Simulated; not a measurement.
# InHgH3: a trial structure relaxed, part 4 of 4

Aim: relax InHgH3 from this start, hexagonal perovskite (2H) type (P6_3/mmc, No. 194), and see where it ends.

DFT PBE, scalar-relativistic, plane waves, PAW. The steps go on from the part before.

**5. Changing settings: mp_grid.shift [0.5, 0.5, 0.5], occupations.method tetrahedron_uncorrected, chi_scale 0.3, width left out**

input.yaml reads:

```yaml
crystal:
  lattice:
    - [7.1869736203, 0.0, 0.0]
    - [-3.5934868101, 6.2241017315, 0.0]
    - [0.0, 0.0, 5.4385584983]
  atoms:
    - { symbol: In, position: [0.0, 0.0, 0.5] }
    - { symbol: In, position: [0.0, 0.0, 0.0] }
    - { symbol: Hg, position: [0.3333333333, 0.6666666667, 0.75] }
    - { symbol: Hg, position: [0.6666666667, 0.3333333333, 0.25] }
    - { symbol: H, position: [0.1206874928, 0.2413749856, 0.25] }
    - { symbol: H, position: [0.8793125072, 0.1206874928, 0.75] }
    - { symbol: H, position: [0.8793125072, 0.7586250144, 0.75] }
    - { symbol: H, position: [0.1206874928, 0.8793125072, 0.25] }
    - { symbol: H, position: [0.7586250144, 0.8793125072, 0.25] }
    - { symbol: H, position: [0.2413749856, 0.1206874928, 0.75] }
basis:
  ecutwfc: 420
kpoints:
  mp_grid: { grid: [6, 6, 8], shift: [0.5, 0.5, 0.5] }
hamiltonian:
  xc: pbe
scf:
  occupations: { method: tetrahedron_uncorrected }
  initial_density: { chi_scale: 0.3 }
output:
  forces: true
  eigenvalues: true
  stress: true
```

Launch:

```sh
$ dft run input.yaml --threads 1 --pin off --max-ram 2560MiB --backend cpu --events-out ev --progress --plain --runs-dir out
```

The log of the run, shortened:

```text
Warning: crystal.symmetry: narrowed to the stabiliser of the k-point mesh — unitary ops 24 → 8; excluded 16 operations that carry a point of the 6×6×8 mesh (shift [0.5, 0.5, 0.5]) off the mesh (the run samples exactly the mesh kpoints.mp_grid names, as under crystal.symmetry.detect: [...]
Warning: RAYON_NUM_THREADS=1 ignored (pool sized by the plan → 1); use --threads N
[...]
Pseudopotentials: kind: paw
Pseudopotential: In, paw, valence charge 13, recommended cutoff 420 eV (normal), In.paw
Pseudopotential: Hg, paw, valence charge 20, recommended cutoff 420 eV (normal), Hg.paw
[...]
  atom   2  In    -0.00000000     0.00000000     0.00000000
  atom   3  Hg    -0.00007562     0.00004366     0.00000000
  atom   4  Hg     0.00007562    -0.00004366    -0.00000000
  atom   5  H     -0.00013492    -0.07595385    -0.00000000
  atom   6  H      0.06568242    -0.03792176    -0.00000000
  atom   7  H      0.00013492     0.07595385     0.00000000
  atom   8  H     -0.06568242     0.03792176     0.00000000
[...]
--- Stress (GPa, compression-positive) ---
       -0.229733      -0.000250      -0.000000
       -0.000250      -0.230021       0.000000
       -0.000000       0.000000       1.649406
  P = ⅓ Tr σ = 0.3966 GPa (3.966 kbar)
--- Band table (eV; the first three rows and the last of 48) ---
[...]
```

It took 39 s on 1 thread of Arm Neoverse V1, shared host; peak memory 0.65 GiB.

| run | ending | energy change | pressure (GPa) | gap (eV) | force (eV/Å) | cycles | time |
| --- | --- | --- | --- | --- | --- | --- | --- |
| step 4 | converged | 0 | 0.0 | 0.00 | 0.00 | - | 3.1 min |
| variant | converged | +2.1 meV/atom (σ→0) | 0.4 | 0.00 | 0.08 | 15 | 39 s |

Changing the k-point mesh, smearing and start moves the energy by +2.1 meV/atom (σ→0 values), and the pressure goes from 0.0 to 0.4 GPa and the largest force goes from 0.00 to 0.08 eV/Å. More than one kind of setting changed, and this run alone doesn't tell their shares apart.

**6. Results**

The summary covers parts 1 to 4. Changes of volume or cell count from the first structure of part 1.

Formation energies count from the elements, computed with the same settings in runs not shown here.

| quantity | value |
| --- | --- |
| cell | a = 7.187 Å, b = 7.187 Å, c = 5.439 Å, α = 90.00°, β = 90.00°, γ = 120.00° |
| space group | P6_3/mmc (No. 194) |
| volume | 24.33 Å³/atom |
| gap on the mesh | none (metal) |
| formation energy from the elements | +0.559 eV/atom |

What this shows: The space group stayed P6_3/mmc, and from the first guess the volume went from 13.72 to 24.33 Å³/atom. The formation energy of +0.56 eV/atom is positive, so the elements lie lower than this structure; another structure of the compound can lie lower. Spin-orbit coupling is left out for Hg.
